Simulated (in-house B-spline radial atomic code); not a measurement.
# Np¹⁰⁺: ionisation energy by several methods

One table from this session's results is given with a row withheld; the runs are named, their logs left out.

Method: Dirac-Coulomb, several functionals; spherical all-electron atom at the radial basis limit. Code: in-house B-spline radial atomic code version 1.

### The atom as given

| Quantity | Value |
| --- | --- |
| element | neptunium (Z = 93) |
| charge | +10 |
| electrons | 83 |
| configuration | [Xe] 4f14 5d10 5f1 6s2 6p2 |
| nucleus | Fermi, rms radius 5.744 fm |

The outer shells:

[Xe] 4f14 5d10 5f1 6s2 6p2
```
[Xe] core
4f [↑↓][↑↓][↑↓][↑↓][↑↓][↑↓][↑↓]
5d [↑↓][↑↓][↑↓][↑↓][↑↓]
5f [↑ ][  ][  ][  ][  ][  ][  ]
6s [↑↓]
6p [↑ ][↑ ][  ]
```

The boxes only draw the filling; these runs are spin-restricted and spherical.

The first run:

The run's settings:

```ini
Z = 93
electrons = 83.0
configuration = [Xe] 4f14 5d10 5f1 6s2 6p2
hamiltonian = dirac
method = rpbe,pbe
spin_polarised = False
nucleus = fermi
rms_radius = 5.743554869145866
mass_number = 237
atomic_mass = 237.04817164
speed_of_light = 137.035999084
```

Steps of the session up to this table: RPBE, a GGA; exchange-only LDA; OLYP, a GGA; PW91, a GGA; BLYP, a GGA; PBE, a GGA.

One of the session's tables, all rows but one given; the rest of the session is left out.

| method | ΔSCF (eV) | with Breit, QED, recoil (eV) |
| --- | --- | --- |
| exchange-only LDA | 145.68 | 145.82 |
| RPBE | ? | ? |
| OLYP | 147.98 | 148.12 |
| PW91 | 147.45 | 147.59 |
| BLYP | 147.08 | 147.21 |
| PBE | 147.34 | 147.48 |

**Question.** Estimate the row for RPBE.

The run gave: ΔSCF (eV): 147.29; with Breit, QED, recoil (eV): 147.43. In the column «ΔSCF (eV)» it lies between BLYP (147.08) and PBE (147.34).

Open shells are averaged (over orientations, and over spins where the run is restricted), while tables refer to the lowest levels. For the semilocal functionals minus the highest level recovers only 93 % of their own ΔSCF value, a mark of self-interaction.

Members of this set that are not shown: 8 used exact exchange with fractional occupations of an open shell, which is unsound here.

Cost: 6 timed runs behind this took 2.5 to 2.7 s of wall time each (median 2.5 s), on one thread (processor not recorded).
